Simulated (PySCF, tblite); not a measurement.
# C₆H₃F₃O₃S: excited states

Aim: compute the excited states of C₆H₃F₃O₃S (`COC#CC#CS(=O)(=O)C(F)(F)F`).

Computed with tblite 0.8.0 and PySCF 2.14.0 and routines of our own; the level stands in each step. Atoms count from 0.

### Step 1. The system as given

16 atoms, charge 0, multiplicity 1; geometry from: force field or distance geometry start.

### Step 2. Relaxing the molecule with GFN2-xTB

The job: settings as JSON, then the geometry in Å.

```
{"job": {"kind": "relax", "xc": "GFN2-xTB", "basis": "xTB"}, "charge": 0, "multiplicity": 1}
C      4.706100    -0.099700     0.020300
O      3.732900     0.058700    -1.030600
C      2.430500    -0.074200    -0.651100
C      1.261200    -0.182600    -0.337800
C     -0.101200    -0.350200     0.045200
C     -1.276500    -0.465400     0.357100
S     -2.941500    -0.603200     0.796100
O     -3.094200    -0.745300     2.298300
O     -3.471500    -1.794200     0.048300
C     -3.855800     0.846300     0.297200
F     -3.812500     1.059900    -1.062000
F     -3.217400     1.960900     0.853000
F     -5.140000     0.850000     0.820600
H      4.161300    -0.042400     0.966300
H      5.148200    -1.104100    -0.146900
H      5.462900     0.694400    -0.017800
```

Started as:

```sh
$ OMP_NUM_THREADS=1 python excited_run.py task.json out
```

The driver reads the jobs from task.json and runs them one after another.

The log of the run:

```text
step      E/eV     max force
  0   -1191.78101    6.800
  1   -1192.50992    5.551
  2   -1192.62676    4.744
  3   -1192.78629    0.711
  4   -1192.83409    0.634
  5   -1192.88340    1.726
  6   -1192.89368    1.943
  7   -1192.91629    0.636
  8   -1192.93446    0.296
  9   -1192.95139    0.726
 10   -1192.96102    0.501
 11   -1192.96603    0.234
 12   -1192.96876    0.200
 13   -1192.97071    0.228
 14   -1192.97232    0.107
 15   -1192.97334    0.073
 16   -1192.97442    0.101
 17   -1192.97525    0.106
 18   -1192.97590    0.059
 19   -1192.97642    0.064
 20   -1192.97694    0.069
 21   -1192.97753    0.083
 22   -1192.97821    0.064
 23   -1192.97893    0.076
 24   -1192.97960    0.064
 25   -1192.98013    0.062
 26   -1192.98053    0.051
 27   -1192.98087    0.048
 28   -1192.98116    0.037
 29   -1192.98141    0.042
 30   -1192.98164    0.036
 31   -1192.98187    0.042
 32   -1192.98216    0.043
 33   -1192.98254    0.062
 34   -1192.98305    0.062
 35   -1192.98368    0.059
 36   -1192.98437    0.064
 37   -1192.98501    0.062
 38   -1192.98553    0.062
 39   -1192.98597    0.059
 40   -1192.98642    0.052
 41   -1192.98687    0.053
 42   -1192.98726    0.051
 43   -1192.98764    0.053
 44   -1192.98814    0.062
 45   -1192.98885    0.079
 46   -1192.98972    0.079
 47   -1192.99065    0.079
 48   -1192.99170    0.100
 49   -1192.99308    0.102
 50   -1192.99478    0.129
 51   -1192.99597    0.219
 52   -1192.99702    0.139
 53   -1192.99799    0.113
 54   -1192.99857    0.044
 55   -1192.99895    0.048
 56   -1192.99922    0.029
 57   -1192.99940    0.035
 58   -1192.99959    0.042
 59   -1192.99980    0.047
 60   -1193.00014    0.054
 61   -1193.00060    0.051
 62   -1193.00110    0.049
 63   -1193.00151    0.048
 64   -1193.00186    0.045
 65   -1193.00218    0.052
 66   -1193.00250    0.050
 67   -1193.00278    0.038
 68   -1193.00297    0.038
 69   -1193.00312    0.034
 70   -1193.00328    0.030
 71   -1193.00351    0.024
 72   -1193.00362    0.027
 73   -1193.00383    0.032
 74   -1193.00413    0.047
 75   -1193.00460    0.065
 76   -1193.00510    0.060
 77   -1193.00548    0.041
 78   -1193.00574    0.040
 79   -1193.00602    0.035
 80   -1193.00625    0.034
 81   -1193.00638    0.023
 82   -1193.00645    0.026
 83   -1193.00651    0.019
 84   -1193.00659    0.023
 85   -1193.00673    0.025
 86   -1193.00680    0.021
 87   -1193.00684    0.019
 88   -1193.00690    0.020
 89   -1193.00697    0.033
 90   -1193.00708    0.042
 91   -1193.00722    0.042
 92   -1193.00740    0.036
 93   -1193.00758    0.039
 94   -1193.00767    0.052
 95   -1193.00788    0.059
 96   -1193.00802    0.045
 97   -1193.00841    0.034
 98   -1193.00858    0.044
 99   -1193.00876    0.044
100   -1193.00898    0.037
101   -1193.00908    0.039
102   -1193.00931    0.036
103   -1193.00952    0.035
104   -1193.00963    0.024
105   -1193.00973    0.028
106   -1193.00982    0.080
107   -1193.00993    0.023
108   -1193.01001    0.023
109   -1193.01006    0.017
110   -1193.01009    0.018
111   -1193.01013    0.017
112   -1193.01015    0.013
113   -1193.01017    0.008
```

The steps of the relaxation: (not every step is listed)

| step | energy from step 0 (eV) | largest force (eV/Å) |
| --- | --- | --- |
| 0 | 0.0000 | 6.7995 |
| 1 | -0.7289 | 5.5514 |
| 2 | -0.8458 | 4.7437 |
| 3 | -1.0053 | 0.7115 |
| 4 | -1.0531 | 0.6341 |
| 5 | -1.1024 | 1.7262 |
| 6 | -1.1127 | 1.9430 |
| 7 | -1.1353 | 0.6362 |
| 8 | -1.1535 | 0.2964 |
| 18 | -1.1949 | 0.0594 |
| 28 | -1.2002 | 0.0367 |
| 38 | -1.2045 | 0.0616 |
| 48 | -1.2107 | 0.0996 |
| 58 | -1.2186 | 0.0417 |
| 68 | -1.2220 | 0.0383 |
| 78 | -1.2247 | 0.0402 |
| 88 | -1.2259 | 0.0203 |
| 98 | -1.2276 | 0.0443 |
| 108 | -1.2290 | 0.0228 |
| 109 | -1.2291 | 0.0175 |
| 110 | -1.2291 | 0.0185 |
| 111 | -1.2291 | 0.0167 |
| 112 | -1.2291 | 0.0130 |
| 113 | -1.2292 | 0.0082 |

Distances of close pairs at the start and the end, largest changes first:

| bond | before (Å) | after (Å) | change (Å) |
| --- | --- | --- | --- |
| S6–C9 | 1.785 | 1.890 | +0.105 |
| S6–O7 | 1.517 | 1.425 | -0.091 |
| O1–C2 | 1.363 | 1.277 | -0.086 |
| S6–O8 | 1.503 | 1.425 | -0.078 |
| C3–C4 | 1.425 | 1.347 | -0.078 |
| C9–F11 | 1.400 | 1.332 | -0.067 |
| C9–F12 | 1.387 | 1.325 | -0.062 |
| C9–F10 | 1.377 | 1.331 | -0.045 |

The final coordinates are the input of the step that follows.

### Step 3. Infrared spectrum with GFN2-xTB

The job: settings as JSON, then the geometry in Å.

```
{"job": {"kind": "ir", "xc": "GFN2-xTB", "basis": "xTB"}, "charge": 0, "multiplicity": 1}
C      4.550579    -0.044363    -0.010531
O      3.500250     0.263223    -0.923087
C      2.300916     0.035834    -0.546600
C      1.152795    -0.166816    -0.213045
C     -0.137681    -0.382340     0.108465
C     -1.296200    -0.578102     0.406673
S     -2.951092    -0.818714     0.803084
O     -3.106944    -0.942001     2.214415
O     -3.543650    -1.772481    -0.074228
C     -3.625109     0.876971     0.310837
F     -3.441470     1.078014    -0.992497
F     -2.971810     1.833073     0.969966
F     -4.917684     0.975474     0.582803
H      4.418258     0.490545     0.932884
H      4.591925    -1.119275     0.182598
H      5.469318     0.279901    -0.495664
```

The log of the run:

```text
mode    cm-1     km/mol
  1      10.5      3.92
  2      25.6      0.10
  3      27.7      0.43
  4      50.6      1.19
  5      86.9      4.67
  6     104.3      1.15
  7     124.5      0.71
  8     125.8      5.60
  9     147.3      3.15
 10     180.8      9.22
 11     269.5      1.93
 12     276.8      1.48
 13     299.8      5.12
 14     311.7     13.57
 15     334.9      1.22
 16     381.4      3.44
 17     382.5      0.51
 18     412.8     31.33
 19     464.8     42.74
 20     475.6      0.41
 21     487.9     30.63
 22     498.5    273.15
 23     553.0    425.42
 24     664.1     19.37
 25     845.4     38.81
 26    1014.7     55.52
 27    1073.4    209.64
 28    1103.3    207.38
 29    1108.3      1.33
 30    1121.6     67.73
 31    1138.9     13.25
 32    1159.1    485.32
 33    1300.5    534.83
 34    1363.8    371.68
 35    1404.8    103.02
 36    1450.9     12.04
 37    1457.6     23.18
 38    2262.4    136.56
 39    2354.3   1439.09
 40    2975.1     18.13
 41    2984.3     22.99
 42    3043.7      2.66
```

The strongest bands and the atoms that carry them (share of the mass-weighted mode):

| cm⁻¹ | km/mol | atoms |
| --- | --- | --- |
| 498 | 273.1 | S6 41 %, O7 14 %, O8 13 % |
| 553 | 425.4 | S6 45 %, O1 13 % |
| 1073 | 209.6 | C9 52 %, F11 11 % |
| 1103 | 207.4 | C9 72 %, F11 14 %, F10 13 % |
| 1159 | 485.3 | O7 25 %, O8 25 %, C9 20 %, S6 19 % |
| 1300 | 534.8 | S6 44 %, O8 28 %, O7 28 % |
| 1364 | 371.7 | C3 22 %, O1 18 %, C2 18 %, C5 11 % |
| 2354 | 1439.1 | C2 48 %, C3 46 % |

### Step 4. Excited states: TDA wB97X-D/def2-SVP

The job, as its differences from that of step 3:

```diff
@@ -1,2 +1,2 @@
-{"job": {"kind": "ir", "xc": "GFN2-xTB", "basis": "xTB"}, "charge": 0, "multiplicity": 1}
+{"job": {"kind": "states", "xc": "wB97X-D", "basis": "def2-SVP", "tda": true, "soc": true, "nstates": 5, "ntriplets": 6, "nquad": 4}, "charge": 0, "multiplicity": 1}
 C      4.550579    -0.044363    -0.010531
```

Method: TDA wB97X-D/def2-SVP excited states, vertical, gas phase, spin-orbit mean-field couplings.

The log of the run:

```text
coarse grid: 16520 points
cycle   1  E = -1151.9413079502  dE =  3.576e+00  |g| = 1.636e+00  |ddm| = 6.119e+00
cycle   2  E = -1151.3348948790  dE =  6.064e-01  |g| = 2.533e+00  |ddm| = 5.019e+00
cycle   3  E = -1152.4604563384  dE = -1.126e+00  |g| = 2.002e-01  |ddm| = 3.067e+00
cycle   4  E = -1152.4652471010  dE = -4.791e-03  |g| = 1.346e-01  |ddm| = 3.409e-01
cycle   5  E = -1152.4693331008  dE = -4.086e-03  |g| = 2.247e-02  |ddm| = 1.584e-01
cycle   6  E = -1152.4694538369  dE = -1.207e-04  |g| = 9.277e-03  |ddm| = 3.696e-02
cycle   7  E = -1152.4694768299  dE = -2.299e-05  |g| = 2.551e-03  |ddm| = 1.972e-02
cycle   8  E = -1152.4694799887  dE = -3.159e-06  |g| = 1.289e-03  |ddm| = 5.925e-03
final grid: 163552 points
cycle   9  E = -1152.6286542883  dE = -1.268e-04  |g| = 9.480e-03  |ddm| = 7.704e-02
cycle  10  E = -1152.6286548591  dE = -5.708e-07  |g| = 9.731e-03  |ddm| = 1.997e-02
cycle  11  E = -1152.6286705412  dE = -1.568e-05  |g| = 1.448e-03  |ddm| = 7.994e-03
cycle  12  E = -1152.6286709494  dE = -4.082e-07  |g| = 6.640e-04  |ddm| = 1.971e-03
cycle  13  E = -1152.6286710624  dE = -1.130e-07  |g| = 2.210e-04  |ddm| = 8.400e-04
cycle  14  E = -1152.6286710795  dE = -1.709e-08  |g| = 5.669e-05  |ddm| = 3.960e-04
cycle  15  E = -1152.6286710830  dE = -3.569e-09  |g| = 3.363e-05  |ddm| = 1.809e-04
cycle  16  E = -1152.6286710842  dE = -1.142e-09  |g| = 1.990e-05  |ddm| = 1.023e-04
cycle  17  E = -1152.6286710845  dE = -3.292e-10  |g| = 6.631e-06  |ddm| = 5.323e-05
converged SCF energy = -1152.6286710845

Singlet excitations
state   eV       nm        f     d(h-e)  d(exc)  Lambda  PR(NTO)  |dmu|/D   mu/D   main configurations
  1   4.1209   300.9   0.00139   0.450   3.085   0.541   1.042    1.797    9.603   H->L 0.91
  2   4.5824   270.6   0.00018   0.405   3.062   0.755   2.042    1.608    9.422   H-1->L 0.48, H->L+1 0.48
  3   4.9180   252.1   0.00360   0.364   3.013   0.592   1.043    1.435    9.255   H-1->L+1 0.90
  4   6.6339   186.9   0.02896   0.460   3.013   0.452   1.285    1.220    6.679   H-3->L 0.42, H-4->L 0.21, H-6->L 0.08
  5   6.7262   184.3   0.02641   2.118   3.669   0.395   1.050                     H-2->L 0.86

Triplet excitations (Tamm-Dancoff)
state   eV     d(h-e)  d(exc)  Lambda  PR(NTO)   main configurations
  1   3.6840   0.235   2.890   0.704   1.781   H-1->L 0.43, H->L+1 0.31, H->L 0.17
  2   3.8402   0.309   2.989   0.566   1.105   H->L 0.74, H->L+1 0.09
  3   4.0636   0.278   2.953   0.749   2.051   H->L+1 0.52, H-1->L 0.41
  4   4.6584   0.305   2.981   0.591   1.144   H-1->L+1 0.86
  5   6.0816   0.142   2.354   0.582   2.517   H-7->L 0.21, H-6->L 0.14, H-5->L 0.14
  6   6.2758   0.786   3.040   0.447   1.377   H-2->L 0.34, H-3->L 0.21, H-6->L 0.11
S1 - T1 = 0.4369 eV

Spin-orbit couplings |<S|Hso|T>| (cm-1)
             T1       T2       T3       T4       T5       T6
S0        1.781    6.230    3.514   11.433    1.887    7.533
S1        1.858    0.664   20.997    0.178    3.761    2.258
S2        7.095   27.341    0.068   17.447    0.752    4.416
S3        0.791    0.168   25.791    0.210    1.551    1.633
S4        5.040    3.607    3.069    0.461    3.453    9.318
S5        3.140    1.640    2.037    1.676    4.136    8.340
T1 sublevels (cm-1): 0.000 0.001 0.327   radiative rates (1/s): 0.31 0.0358 1.37
```

Wall time 63 s (1 thread of Arm Neoverse V2, shared host); peak memory 0.97 GiB.

From this job:

| quantity | value |
| --- | --- |
| S1 less T1 | 0.44 eV |

### Step 5. Summary of results

```
                                 quantity                   value
strongest single infrared mode (GFN2-xTB)  2354 cm⁻¹, 1439 km/mol
             zero-point energy (GFN2-xTB)           51.3 kcal/mol
S1 less T1 (step 4, TDA wB97X-D/def2-SVP)                 0.44 eV
```

**Reading.** All 42 modes are real, so the xTB geometry is a minimum. The strongest single mode, at 2354 cm⁻¹, moves mainly C2 and C3. Unscaled tight-binding wavenumbers are off by several per cent, some by more. Its intensities can rank the bands wrongly. In step 4, the number of triplets below S1 is 3, and the largest singlet-triplet spin-orbit coupling is S2–T2, 27.34 cm⁻¹.
